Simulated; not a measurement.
# TiBr2: from a guess to a relaxed structure, part 2 of 3

The task: take a trial cell of TiBr2 to zero force and stress.

DFT PBE, scalar-relativistic, plane waves, PAW. Earlier steps stand in the parts before.

## Step 3: Coarse relaxation

The input, input.yaml:

```yaml
crystal:
  lattice:
    - [0.0, 3.64919587, 3.64919587]
    - [3.64919587, 0.0, 3.64919587]
    - [3.64919587, 3.64919587, 0.0]
  atoms:
    - { symbol: Ti, position: [0.5, 0.5, 0.5], spin: 1.0 }
    - { symbol: Br, position: [0.25, 0.25, 0.25] }
    - { symbol: Br, position: [0.75, 0.75, 0.75] }
basis:
  ecutwfc: 420
kpoints:
  mp_grid: { grid: [4, 4, 4] }
hamiltonian:
  xc: pbe
scf:
  occupations: { method: gaussian, width: 0.1 }
  lower_state_search: "off"
output:
  forces: true
  stress: true
  eigenvalues: true
  populations: true
magnetization:
  spin_polarized: true
relax:
  adjacent_minimum: "off"
  f_tol: 0.04
  max_steps: 70
  cell: { stress_tol: 0.4 }
```

Run with:

```bash
$ dft run input.yaml --threads 1 --pin off --max-ram 2560MiB --backend cpu --events-out ev --progress --plain --runs-dir out
```

What it wrote:

```text
Warning: RAYON_NUM_THREADS=1 ignored (pool sized by the plan → 1); use --threads N
Engine: dft, aarch64-unknown-linux-gnu
Pseudopotentials: kind: paw
Pseudopotential: Ti, paw, valence charge 12, recommended cutoff 420 eV (normal), Ti.paw
Pseudopotential: Br, paw, valence charge 7, recommended cutoff 420 eV (normal), Br.paw
Functional definition: PBE
  parameter kappa = 0.804
  parameter beta = 0.06672455060314922
  exchange = pbe_x(kappa = kappa, mu = beta*pi^2/3)
  correlation = pbe_c(beta = beta)
Crystal: 3 atoms, lattice volume = 97.190 Å³
Basis set: ecut = 420 eV, 1917 PW (Γ), exchange–correlation on 72×72×72 points (8 copies of the dense FFT grid, shifted against one another)
Bands: 18, of which v1, the nominal top of the filled ones, is band 13 counted from 1 (12 counted from 0)
Symmetry: 48 space group operations
Space group: Fm-3m (ITA 225), of the structure as read, at distance tolerance 4.6e-5 Å
Magnetic group: BNS 225.116 (UNI 1618), of the structure as read, at distance tolerance 4.6e-5 Å
k-points: 8 of 64
Non-local potential: Ti, projectors of the file, l = 0: 3, l = 1: 2, l = 2: 3, l = 3: 1
Non-local potential: Br, projectors of the file, l = 0: 2, l = 1: 2, l = 2: 2
PAW form: soft (Blöchl's): semilocal exchange-correlation on the pseudo side does not see the compensation charge
PAW one-centre angular grid: Ti, 590 points (default); XC on 64 Gauss nodes
PAW one-centre angular grid: Br, 110 points (default); XC on 64 Gauss nodes
Initial density: superposition of atomic densities (chi_scale 0.1, normalization cell, long waves kept (reshape's long-wave potential 0.00 eV rms))
Starting moments: Σ|m| = 1 μB on 1 of 3 sites
Initial wavefunctions: pseudopotential atomic-orbital guess
Functional: x = pbe(κ = 0.804, μ = 0.2195149727645171), c = pbe(β = 0.06672455060314922)
SCF iter   1: F=—  HF=-8071.448325 eV  |F-HF|=—  |Δ(HF+E_count)|=         —  Δρ=1.43e-1 (↑1.43e-1 ↓5.88e-2)  dr2=7.34e1  dr2_m=1.89e0  M=2.331 μB ∫|m|=3.026 μB  β_m=1.00  ethr=3.10e-3  ⟨swp⟩=5.8  Hψ=1296  notcnv=0
preconditioner: auto → none  [insulator: Δε(μ)=0.136 eV  Ē_g=5.232 eV  σ=0.100 eV  W_gap=0.60  n_scr=14 (ndim 8)  ℏωp=16.0 eV  f_vac=0.052  D(μ)=2.18/eV (n_scr^D=14)  ε∞_Penn≈10.3]
SCF iter   2: F=—  HF=-8079.377145 eV  |F-HF|=—  |Δ(HF+E_count)|=    7.93e0  Δρ=1.39e-1 (↑1.39e-1 ↓3.16e-2)  dr2=4.66e1  dr2_m=3.17e0  M=0.297 μB ∫|m|=0.318 μB  β_m=0.30  ethr=3.10e-3  ⟨swp⟩=6.5  Hψ=1097  notcnv=0  defer=3
preconditioner: auto → Kerker (q_TF=auto, 2.190 Å⁻¹)  [metal: Δε(μ)=0.067 eV  Ē_g=8.868 eV  σ=0.100 eV  W_gap=0.35  n_scr=14 (ndim 8)  ℏωp=14.1 eV  f_vac=0.060  D(μ)=2.33/eV (n_scr^D=14)]
spin=Collinear: Kerker preconditioning applied to the charge; magnetization (m = ρ↑ − ρ↓) channel mixes plain (no charge-response kernel on spin).
SCF iter   3: F=—  HF=-8068.903776 eV  |F-HF|=—  |Δ(HF+E_count)|=    1.05e1  Δρ=4.29e-2 (↑4.29e-2 ↓2.06e-2)  dr2=6.03e0  dr2_m=1.44e-1  M=1.899 μB ∫|m|=1.919 μB  β_m=0.30  ethr=3.10e-3  ⟨swp⟩=4.6  Hψ=981  notcnv=0  defer=7
SCF iter   4: F=—  HF=-8068.456705 eV  |F-HF|=—  |Δ(HF+E_count)|=   4.47e-1  Δρ=3.09e-2 (↑3.09e-2 ↓2.02e-2)  dr2=3.60e0  dr2_m=5.15e-2  M=1.969 μB ∫|m|=2.026 μB  β_m=1.00  ethr=3.10e-3  ⟨swp⟩=2.5  Hψ=468  notcnv=0  defer=8
SCF iter   5: F=—  HF=-8067.891215 eV  |F-HF|=—  |Δ(HF+E_count)|=   5.65e-1  Δρ=1.46e-2 (↑7.41e-3 ↓1.46e-2)  dr2=7.24e-1  dr2_m=2.03e-2  M=2.000 μB ∫|m|=2.136 μB  β_m=1.00  ethr=3.10e-3  ⟨swp⟩=4.1  Hψ=674  notcnv=0  defer=7
SCF iter   6: F=—  HF=-8067.774872 eV  |F-HF|=—  |Δ(HF+E_count)|=   1.16e-1  Δρ=6.70e-3 (↑2.36e-3 ↓6.70e-3)  dr2=1.15e-1  dr2_m=6.86e-3  M=2.000 μB ∫|m|=2.176 μB  β_m=1.00  ethr=2.79e-3  ⟨swp⟩=2.3  Hψ=452  notcnv=0  defer=8
SCF iter   7: F=—  HF=-8067.781000 eV  |F-HF|=—  |Δ(HF+E_count)|=   6.13e-3  Δρ=2.55e-3 (↑2.19e-3 ↓2.55e-3)  dr2=1.50e-2  dr2_m=1.84e-3  M=2.000 μB ∫|m|=2.194 μB  β_m=0.30  ethr=4.41e-4  ⟨swp⟩=2.2  Hψ=392  notcnv=0  defer=8
Mixer restart at iter 7: flushing history
spin-set hold released at iteration 7 (site moments contracting): the magnetisation degrees of freedom join the quasi-Newton model from the next iteration; the mixer history was flushed
SCF iter   8: F=—  HF=-8067.801069 eV  |F-HF|=—  |Δ(HF+E_count)|=   2.01e-2  Δρ=2.00e-3 (↑2.00e-3 ↓1.78e-3)  dr2=6.21e-3  dr2_m=1.59e-3  M=2.000 μB ∫|m|=2.199 μB  β_m=0.65  ethr=5.76e-5  ⟨swp⟩=1.2  Hψ=340  notcnv=0  defer=8
SCF iter   9: F=—  HF=-8067.823656 eV  |F-HF|=—  |Δ(HF+E_count)|=   2.26e-2  Δρ=4.60e-4 (↑4.60e-4 ↓4.25e-4)  dr2=1.24e-3  dr2_m=1.17e-6  M=2.000 μB ∫|m|=2.202 μB  β_m=0.62  ethr=2.39e-5  ⟨swp⟩=2.4  Hψ=519  notcnv=0  defer=8
SCF iter  10: F=—  HF=-8067.823872 eV  |F-HF|=—  |Δ(HF+E_count)|=   2.16e-4  Δρ=2.13e-4 (↑2.13e-4 ↓1.93e-4)  dr2=3.93e-4  dr2_m=1.55e-6  M=2.000 μB ∫|m|=2.204 μB  β_m=0.81  ethr=4.78e-6  ⟨swp⟩=1.8  Hψ=353  notcnv=0  defer=8
SCF iter  11: F=—  HF=-8067.824449 eV  |F-HF|=—  |Δ(HF+E_count)|=   5.77e-4  Δρ=7.36e-5 (↑7.36e-5 ↓6.42e-5)  dr2=4.56e-5  dr2_m=5.28e-7  M=2.000 μB ∫|m|=2.205 μB  β_m=0.90  ethr=1.51e-6  ⟨swp⟩=2.1  Hψ=386  notcnv=0  defer=8
SCF iter  12: F=—  HF=-8067.824543 eV  |F-HF|=—  |Δ(HF+E_count)|=   9.38e-5  Δρ=2.96e-5 (↑2.96e-5 ↓2.87e-5)  dr2=8.46e-6  dr2_m=7.33e-9  M=2.000 μB ∫|m|=2.205 μB  β_m=0.95  ethr=1.75e-7  ⟨swp⟩=1.9  Hψ=346  notcnv=0  defer=8
SCF iter  13: F=—  HF=-8067.824559 eV  |F-HF|=—  |Δ(HF+E_count)|=   1.66e-5  Δρ=8.63e-6 (↑8.30e-6 ↓8.63e-6)  dr2=4.24e-7  dr2_m=3.71e-9  M=2.000 μB ∫|m|=2.205 μB  β_m=0.98  ethr=3.25e-8  ⟨swp⟩=2.2  Hψ=403  notcnv=0  defer=8
SCF iter  14: F=-8067.824560 eV  HF=-8067.824560 eV  |F-HF|=2.16e-8  |Δ(HF+E_count)|=   8.78e-7  Δρ=1.58e-6 (↑1.58e-6 ↓1.57e-6)  dr2=6.83e-9  dr2_m=3.57e-10  M=2.000 μB ∫|m|=2.205 μB  ethr=3.85e-10  ⟨swp⟩=8.4  Hψ=1476  notcnv=0
SCF 1 converged in 14 iterations: F = -8067.824560 eV  dr2 = 6.83e-9
relax step   1: F+E_penalty+E_count = -8067.82456039 eV  Δ(F+E_penalty+E_count) = +0.000e0 eV  max|allowed force component| = 1.118e-17 eV/Å  Δτ_max = 0.0000 Å  P = -6.547 GPa  Ω = 97.190 Å³  (14 SCF iters, dr2 threshold 1.00e-7 eV, accepted)
Crystal: 3 atoms, lattice volume = 83.658 Å³
Basis set: ecut = 420 eV, 1639 PW (Γ), exchange–correlation on 72×72×72 points (8 copies of the dense FFT grid, shifted against one another)
Initial density: handed on by an earlier stage of this run
Starting moments: Σ|m| = 1 μB on 1 of 3 sites; this step starts from the density that it was given
Initial wavefunctions: those handed on with the density
iter 1 solved again at ethr=1.53e-3 eV; its pass at ethr=3.10e-3 eV (dr2=3.97e-1 eV) is discarded
SCF iter   1: F=—  HF=-8068.368655 eV  |F-HF|=—  |Δ(HF+E_count)|=         —  Δρ=9.50e-3 (↑9.50e-3 ↓4.76e-3)  dr2=3.91e-1  dr2_m=7.52e-3  M=2.000 μB ∫|m|=2.215 μB  β_m=0.30  ethr=1.53e-3  ⟨swp⟩=1.0  Hψ=1658  notcnv=0
preconditioner: auto → none  [insulator: Δε(μ)=0.782 eV  Ē_g=7.738 eV  σ=0.100 eV  W_gap=1.00  n_scr=14 (ndim 8)  ℏωp=17.2 eV  f_vac=0.050  D(μ)=0.00/eV (n_scr^D=0)  ε∞_Penn≈6.0]
SCF iter   2: F=—  HF=-8068.294077 eV  |F-HF|=—  |Δ(HF+E_count)|=   7.46e-2  Δρ=5.75e-3 (↑5.75e-3 ↓1.96e-3)  dr2=2.89e-2  dr2_m=4.65e-3  M=2.000 μB ∫|m|=2.160 μB  β_m=0.28  ethr=1.50e-3  ⟨swp⟩=2.9  Hψ=474  notcnv=0
SCF iter   3: F=—  HF=-8068.291424 eV  |F-HF|=—  |Δ(HF+E_count)|=   2.65e-3  Δρ=3.23e-3 (↑3.23e-3 ↓9.38e-4)  dr2=6.40e-3  dr2_m=2.03e-3  M=2.000 μB ∫|m|=2.170 μB  β_m=0.55  ethr=1.11e-4  ⟨swp⟩=2.5  Hψ=494  notcnv=0
SCF iter   4: F=—  HF=-8068.294821 eV  |F-HF|=—  |Δ(HF+E_count)|=   3.40e-3  Δρ=3.68e-4 (↑3.68e-4 ↓2.80e-4)  dr2=2.00e-4  dr2_m=4.31e-5  M=2.000 μB ∫|m|=2.182 μB  β_m=0.68  ethr=2.46e-5  ⟨swp⟩=2.0  Hψ=566  notcnv=0
SCF iter   5: F=—  HF=-8068.294971 eV  |F-HF|=—  |Δ(HF+E_count)|=   1.49e-4  Δρ=1.91e-4 (↑1.91e-4 ↓8.81e-5)  dr2=7.80e-5  dr2_m=6.60e-6  M=2.000 μB ∫|m|=2.184 μB  β_m=0.76  ethr=7.69e-7  ⟨swp⟩=2.5  Hψ=498  notcnv=0
SCF iter   6: F=—  HF=-8068.294960 eV  |F-HF|=—  |Δ(HF+E_count)|=   1.04e-5  Δρ=4.14e-5 (↑4.14e-5 ↓2.68e-5)  dr2=4.61e-6  dr2_m=3.69e-7  M=2.000 μB ∫|m|=2.186 μB  β_m=0.85  ethr=3.00e-7  ⟨swp⟩=1.5  Hψ=312  notcnv=0
iter 7 did not close the SCF: its close was put off for a magnetic moment that had not settled (scf_convergence_deferred on its scf_iter line)
SCF iter   7: F=-8068.294960 eV  HF=-8068.294960 eV  |F-HF|=3.31e-8  |Δ(HF+E_count)|=   8.39e-8  Δρ=5.08e-6 (↑5.08e-6 ↓4.75e-6)  dr2=8.60e-9  dr2_m=1.66e-8  M=2.000 μB ∫|m|=2.186 μB  β_m=0.93  ethr=1.15e-9  ⟨swp⟩=4.6  Hψ=1317  notcnv=0
SCF iter   8: F=-8068.294960 eV  HF=-8068.294960 eV  |F-HF|=1.68e-10  |Δ(HF+E_count)|=   5.05e-8  Δρ=5.16e-7 (↑5.16e-7 ↓4.49e-7)  dr2=2.06e-10  dr2_m=5.14e-11  M=2.000 μB ∫|m|=2.186 μB  ethr=3.31e-11  ⟨swp⟩=1.4  Hψ=908  notcnv=0
SCF 2 converged in 8 iterations: F = -8068.294960 eV  dr2 = 2.06e-10
relax step   2: F+E_penalty+E_count = -8068.29496019 eV  Δ(F+E_penalty+E_count) = -4.704e-1 eV  max|allowed force component| = 2.968e-17 eV/Å  Δτ_max = 0.0000 Å  P = -4.116 GPa  Ω = 83.658 Å³  energy of the carried Pulay correction = +1.233e-3 eV  (8 SCF iters, dr2 threshold 3.00e-7 eV, accepted)
Crystal: 3 atoms, lattice volume = 71.282 Å³
Basis set: ecut = 420 eV, 1411 PW (Γ), exchange–correlation on 72×72×72 points (8 copies of the dense FFT grid, shifted against one another)
iter 1 solved again at ethr=1.67e-3 eV; its pass at ethr=3.10e-3 eV (dr2=4.33e-1 eV) is discarded
SCF iter   1: F=—  HF=-8068.497125 eV  |F-HF|=—  |Δ(HF+E_count)|=         —  Δρ=1.06e-2 (↑1.06e-2 ↓6.07e-3)  dr2=4.29e-1  dr2_m=6.73e-3  M=2.000 μB ∫|m|=2.182 μB  β_m=0.30  ethr=1.67e-3  ⟨swp⟩=1.1  Hψ=1692  notcnv=0
preconditioner: auto → none  [insulator: Δε(μ)=0.855 eV  Ē_g=8.482 eV  σ=0.100 eV  W_gap=1.00  n_scr=14 (ndim 8)  ℏωp=18.7 eV  f_vac=0.031  D(μ)=0.00/eV (n_scr^D=0)  ε∞_Penn≈5.8]
SCF iter   2: F=—  HF=-8068.415957 eV  |F-HF|=—  |Δ(HF+E_count)|=   8.12e-2  Δρ=7.01e-3 (↑7.01e-3 ↓2.18e-3)  dr2=3.50e-2  dr2_m=6.38e-3  M=2.000 μB ∫|m|=2.134 μB  β_m=0.28  ethr=1.65e-3  ⟨swp⟩=2.9  Hψ=508  notcnv=0
SCF iter   3: F=—  HF=-8068.411820 eV  |F-HF|=—  |Δ(HF+E_count)|=   4.14e-3  Δρ=3.73e-3 (↑3.73e-3 ↓1.20e-3)  dr2=7.92e-3  dr2_m=2.52e-3  M=2.000 μB ∫|m|=2.146 μB  β_m=0.54  ethr=1.35e-4  ⟨swp⟩=2.6  Hψ=501  notcnv=0
SCF iter   4: F=—  HF=-8068.415130 eV  |F-HF|=—  |Δ(HF+E_count)|=   3.31e-3  Δρ=4.11e-4 (↑4.11e-4 ↓3.47e-4)  dr2=3.83e-5  dr2_m=7.50e-5  M=2.000 μB ∫|m|=2.160 μB  β_m=0.71  ethr=3.05e-5  ⟨swp⟩=2.0  Hψ=567  notcnv=0
SCF iter   5: F=—  HF=-8068.415374 eV  |F-HF|=—  |Δ(HF+E_count)|=   2.44e-4  Δρ=1.74e-4 (↑1.74e-4 ↓9.75e-5)  dr2=6.92e-5  dr2_m=4.34e-6  M=2.000 μB ∫|m|=2.164 μB  β_m=0.76  ethr=1.47e-7  ⟨swp⟩=2.4  Hψ=512  notcnv=0
SCF iter   6: F=—  HF=-8068.415362 eV  |F-HF|=—  |Δ(HF+E_count)|=   1.15e-5  Δρ=2.29e-5 (↑1.70e-5 ↓2.29e-5)  dr2=8.50e-7  dr2_m=1.67e-7  M=2.000 μB ∫|m|=2.166 μB  β_m=0.88  ethr=1.47e-7  ⟨swp⟩=2.0  Hψ=421  notcnv=0
iter 7 did not close the SCF: its close was put off until two iterations running show no level that it waits for move by more than its bar (scf_convergence_deferred on its scf_iter line)
SCF iter   7: F=-8068.415363 eV  HF=-8068.415363 eV  |F-HF|=9.29e-10  |Δ(HF+E_count)|=   2.88e-7  Δρ=3.57e-6 (↑3.57e-6 ↓1.66e-6)  dr2=8.29e-9  dr2_m=3.59e-9  M=2.000 μB ∫|m|=2.166 μB  β_m=0.85  ethr=1.15e-9  ⟨swp⟩=6.7  Hψ=1289  notcnv=0
iter 8 did not close the SCF: its close was put off until two iterations running show no level that it waits for move by more than its bar (scf_convergence_deferred on its scf_iter line)
SCF iter   8: F=-8068.415363 eV  HF=-8068.415363 eV  |F-HF|=2.81e-9  |Δ(HF+E_count)|=   7.62e-9  Δρ=1.51e-6 (↑1.51e-6 ↓5.47e-7)  dr2=3.34e-9  dr2_m=2.90e-10  M=2.000 μB ∫|m|=2.166 μB  β_m=0.84  ethr=3.19e-11  ⟨swp⟩=1.8  Hψ=863  notcnv=0
SCF iter   9: F=-8068.415363 eV  HF=-8068.415363 eV  |F-HF|=1.36e-11  |Δ(HF+E_count)|=  4.29e-10  Δρ=1.86e-7 (↑1.86e-7 ↓1.09e-7)  dr2=1.54e-11  dr2_m=1.04e-11  M=2.000 μB ∫|m|=2.166 μB  ethr=1.28e-11  ⟨swp⟩=1.0  Hψ=828  notcnv=0
SCF 3 converged in 9 iterations: F = -8068.415363 eV  dr2 = 1.54e-11
relax step   3: F+E_penalty+E_count = -8068.41536252 eV  Δ(F+E_penalty+E_count) = -1.204e-1 eV  max|allowed force component| = 1.268e-16 eV/Å  Δτ_max = 0.0000 Å  P = +1.972 GPa  Ω = 71.282 Å³  energy of the carried Pulay correction = +2.535e-3 eV  (9 SCF iters, dr2 threshold 3.00e-7 eV, accepted)
[... 13 lines left out ...]
relax step   4: F+E_penalty+E_count = -8068.43124344 eV  Δ(F+E_penalty+E_count) = -1.588e-2 eV  max|allowed force component| = 7.170e-17 eV/Å  Δτ_max = 0.0000 Å  P = -0.410 GPa  Ω = 74.869 Å³  energy of the carried Pulay correction = +2.138e-3 eV  (7 SCF iters, dr2 threshold 3.00e-7 eV, accepted)
[... 10 lines left out ...]
relax step   5: F+E_penalty+E_count = -8068.43220838 eV  Δ(F+E_penalty+E_count) = -9.649e-4 eV  max|allowed force component| = 8.519e-17 eV/Å  Δτ_max = 0.0000 Å  P = -0.011 GPa  Ω = 74.196 Å³  energy of the carried Pulay correction = +2.211e-3 eV  (5 SCF iters, dr2 threshold 3.00e-7 eV, accepted)
Basis set: ecut = 420 eV, 1459 PW (Γ), exchange–correlation on 64×64×64 points (8 copies of the dense FFT grid, shifted against one another)
Initial wavefunctions: pseudopotential atomic-orbital guess (no wavefunctions were taken with the density)
iter 1 solved again at ethr=2.56e-8 eV; its pass at ethr=3.10e-3 eV (dr2=6.67e-6 eV) is discarded
SCF iter   1: F=—  HF=-8068.429554 eV  |F-HF|=—  |Δ(HF+E_count)|=         —  Δρ=1.32e-4 (↑1.01e-4 ↓1.32e-4)  dr2=3.68e-6  dr2_m=2.17e-6  M=2.000 μB ∫|m|=2.172 μB  β_m=0.30  ethr=2.56e-8  ⟨swp⟩=4.4  Hψ=2545  notcnv=0
preconditioner: auto → none  [insulator: Δε(μ)=0.888 eV  Ē_g=8.707 eV  σ=0.100 eV  W_gap=1.00  n_scr=14 (ndim 8)  ℏωp=18.3 eV  f_vac=0.047  D(μ)=0.00/eV (n_scr^D=0)  ε∞_Penn≈5.4]
SCF iter   2: F=—  HF=-8068.429556 eV  |F-HF|=—  |Δ(HF+E_count)|=   2.16e-6  Δρ=9.23e-5 (↑7.24e-5 ↓9.23e-5)  dr2=1.81e-6  dr2_m=1.14e-6  M=2.000 μB ∫|m|=2.172 μB  β_m=0.62  ethr=1.41e-8  ⟨swp⟩=2.0  Hψ=436  notcnv=0
SCF iter   3: F=—  HF=-8068.429570 eV  |F-HF|=—  |Δ(HF+E_count)|=   1.40e-5  Δρ=1.07e-5 (↑1.07e-5 ↓5.88e-6)  dr2=2.02e-7  dr2_m=1.24e-8  M=2.000 μB ∫|m|=2.172 μB  β_m=0.56  ethr=6.96e-9  ⟨swp⟩=2.0  Hψ=496  notcnv=0
SCF iter   4: F=—  HF=-8068.429570 eV  |F-HF|=—  |Δ(HF+E_count)|=  2.16e-10  Δρ=5.87e-6 (↑5.87e-6 ↓3.97e-6)  dr2=7.22e-8  dr2_m=3.35e-9  M=2.000 μB ∫|m|=2.172 μB  β_m=0.46  ethr=7.76e-10  ⟨swp⟩=2.3  Hψ=486  notcnv=0
SCF iter   5: F=—  HF=-8068.429570 eV  |F-HF|=—  |Δ(HF+E_count)|=   1.25e-8  Δρ=1.71e-6 (↑1.71e-6 ↓1.60e-6)  dr2=4.21e-9  dr2_m=6.02e-10  M=2.000 μB ∫|m|=2.172 μB  β_m=0.65  ethr=2.78e-10  ⟨swp⟩=1.5  Hψ=304  notcnv=0
SCF iter   6: F=-8068.429570 eV  HF=-8068.429570 eV  |F-HF|=2.55e-11  |Δ(HF+E_count)|=   1.43e-9  Δρ=3.32e-7 (↑2.85e-7 ↓3.32e-7)  dr2=9.17e-11  dr2_m=3.45e-11  M=2.000 μB ∫|m|=2.172 μB  ethr=7.38e-12  ⟨swp⟩=4.4  Hψ=956  notcnv=0
SCF 6 converged in 6 iterations: F = -8068.429570 eV  dr2 = 9.17e-11
relax step   6: F+E_penalty+E_count = -8068.42956998 eV  Δ(F+E_penalty+E_count) = +2.638e-3 eV  max|allowed force component| = 6.977e-17 eV/Å  Δτ_max = 0.0000 Å  P = -0.016 GPa  Ω = 74.196 Å³  stress off target by 1.57e-2 GPa  SCF on the basis re-selected at this cell (its energy is not comparable with the rows above)  (6 SCF iters)
basis re-selected at this cell: Δ(F+E_penalty+E_count) = +2.638e-3 eV, ΔP = -0.004 GPa vs the last step (what re-selecting the basis moved, of the pressure what is left beyond the Pulay correction that the steps carried, after the strain that the cell walked since its last selection, with what the two solves' SCF thresholds leave and, on support functions, any second-order correction that the steps lacked; it is no measure of the basis error at this ecutwfc). The dense FFT grid was sized anew with the basis: this SCF ran on 32×32×32 points, the steps before it on 36×36×36, so part of this shift can come from that change (see relax.cell in the input reference). This SCF's stress stands 1.57e-2 GPa from its target on what of the cell is left free (relax.cell.stress_tol is 4.00e-1 GPa) and its largest allowed force component is 6.98e-17 eV/Å (relax.f_tol is 4.00e-2 eV/Å): within both
SCF converged after 6 iterations
Magnetization: 2.0000 μB (14.0000 up, 12.0000 down)
Absolute magnetization: 2.1710 μB (∫|ρ↑−ρ↓|, with the PAW one-centre terms)
Spin contamination: 0.0109 ħ² per cell (⟨S²⟩ above its minimum at these occupations)
Per-site moments (μB) at R_I (Å): [(1.6777001830437461, 1.1914393924088789), (-0.03164698374722289, 1.191439392408879), (-0.03164698374722302, 1.1914393924088789)]
Free energy (F): -8068.429570 eV
Harris-Foulkes:  -8068.429570 eV  (|F-HF|=2.55e-11)
Internal energy: -8068.429570 eV  (E = F + TS)
E sigma→0 (E₀):  -8068.429570 eV
Fermi energy:    7.993381 eV
--- Per-component energies (eV) ---
  E_band       = -231.435145
  E_kinetic    = 538.574623
  E_local      = -1577.995333  (includes V_loc(G=0)·N_el)
  E_nonlocal   = 154.104548
  E_hartree    = 589.516633
  E_xc         = -625.616636
  E_vxc        = -327.978063  (∫ρ·V_xc dr)
  E_paw        = -5543.291019  (= ΣΔE_a)
  E_vpaw       = -197.174465  (= ΣTr[D̂ρ^β])
  E_aug_tail   = 0.000099  (compensation charges beyond the density's cutoff)
  E_ewald      = -1603.722484
  E_smearing   = -0.000000  (= −TS)
  E_closure    = -0.000000  (closes the sum)
  Σ components = -8068.429570   (vs F -8068.429570, Δ=0.00e0)
--- Forces (eV/Å), atoms counted from 1 ---
  atom   1  Ti     0.00000000    -0.00000000     0.00000000
  atom   2  Br     0.00000000     0.00000000     0.00000000
  atom   3  Br    -0.00000000    -0.00000000    -0.00000000
  max |Σ_I F_I| component: 5.09e-17 eV/Å
--- Stress (GPa, compression-positive) ---
       -0.015693      -0.000000      -0.000000
       -0.000000      -0.015693      -0.000000
       -0.000000      -0.000000      -0.015693
  P = ⅓ Tr σ = -0.0157 GPa (-0.157 kbar)
--- Band table (eV; the first three rows and the last of 16) ---
  k-point 0 ↑: bands = ["-50.1178", "-26.4143", "-26.4143", "-26.4143", "-9.2302", "-7.4807", "2.2229", "2.2229", "2.2229", "4.9270", "4.9270", "4.9270", "7.1329", "7.1329", "9.3206", "9.5934", "9.5934", "9.5934"]
  k-point 1 ↑: bands = ["-50.1177", "-26.4168", "-26.4146", "-26.4146", "-8.9722", "-7.7561", "2.4684", "2.4684", "2.5594", "3.8160", "4.2278", "4.2278", "7.4008", "7.4008", "8.7285", "9.3577", "9.3577", "11.0442"]
  k-point 2 ↑: bands = ["-50.1177", "-26.4194", "-26.4150", "-26.4150", "-8.4027", "-8.3323", "2.7143", "2.9715", "2.9715", "3.1811", "3.4249", "3.4249", "7.4178", "7.4178", "8.4393", "9.3328", "9.3328", "12.3050"]
  k-point 7 ↓: bands = ["-48.5722", "-24.8720", "-24.8720", "-24.8696", "-8.3464", "-8.3464", "1.3436", "1.5678", "3.3316", "3.3316", "5.1161", "5.6396", "9.3664", "9.3664", "9.6067", "9.6335", "9.8830", "12.5091"]
--- Relaxed structure (5 steps of the walk, 5 accepted, 1 SCFs on fresh bases) ---
  F+E_penalty+E_count = -8068.42956998 eV   max|allowed force component| = 6.977e-17 eV/Å   (the final SCF, on the basis selected at the relaxed cell)
  cell:  # Å, volume = 74.1963 Å³
    - [4.426604408437721e-34, 3.3351653523897724, 3.3351653523897724]
    - [3.3351653523897724, 1.3590312639129029e-33, 3.3351653523897724]
    - [3.3351653523897724, 3.3351653523897724, 5.151102664505385e-34]
  atoms:
    - { symbol: Ti, position: [0.49999999999999994, 0.49999999999999994, 0.49999999999999994] }
    - { symbol: Br, position: [0.24999999999999997, 0.24999999999999997, 0.24999999999999997] }
    - { symbol: Br, position: [0.7499999999999999, 0.7499999999999999, 0.7499999999999999] }
--- Löwdin populations: 3 sites ---
  site symbol       q [e]    m [muB]
     0     Ti     11.2885     2.0606
     1     Br      7.2916    -0.0538
     2     Br      7.2916    -0.0538
  spilling = 0.004933 (of n_electrons = 26.000000)
```

It took 12 s on 1 thread of Arm Neoverse V2, shared host; peak memory 0.34 GiB.

Step by step:

```csv
step,E - E(step 1) (eV/cell),largest force component (eV/Å),pressure (GPa),volume (Å³)
1,0.0000,0.0000,-6.55,97.19
2,-0.4704,0.0000,-4.12,83.66
3,-0.5908,0.0000,1.97,71.28
4,-0.6067,0.0000,-0.41,74.87
5,-0.6076,0.0000,-0.01,74.20
6,-0.6050,0.0000,-0.02,74.20
```

Step 1 is the start. Step 6 repeats the geometry before it on a plane-wave basis chosen anew for that cell, so its energy need not be comparable with the rows above.

Lengths and angles in the start's conventional setting:

|  | before | after | change |
| --- | --- | --- | --- |
| a (Å) | 7.298 | 6.670 | -8.6 % |
| b (Å) | 7.298 | 6.670 | -8.6 % |
| c (Å) | 7.298 | 6.670 | -8.6 % |
| volume (Å³/atom) | 32.40 | 24.73 | -23.7 % |
| shortest distance (Å) | 3.160 | 2.888 | -8.6 % |
| space group (0.01 Å) | Fm-3m | Fm-3m | same |

The run keeps the 48 symmetry operations of the start, so it could not have lowered the symmetry.

Per atom:

```tsv
atom	moment in the atom's sphere (μB)	Löwdin electrons
Ti1	1.68	11.29
Br2	-0.03	7.29
Br3	-0.03	7.29
```

(Continued in part 3 of 3.)
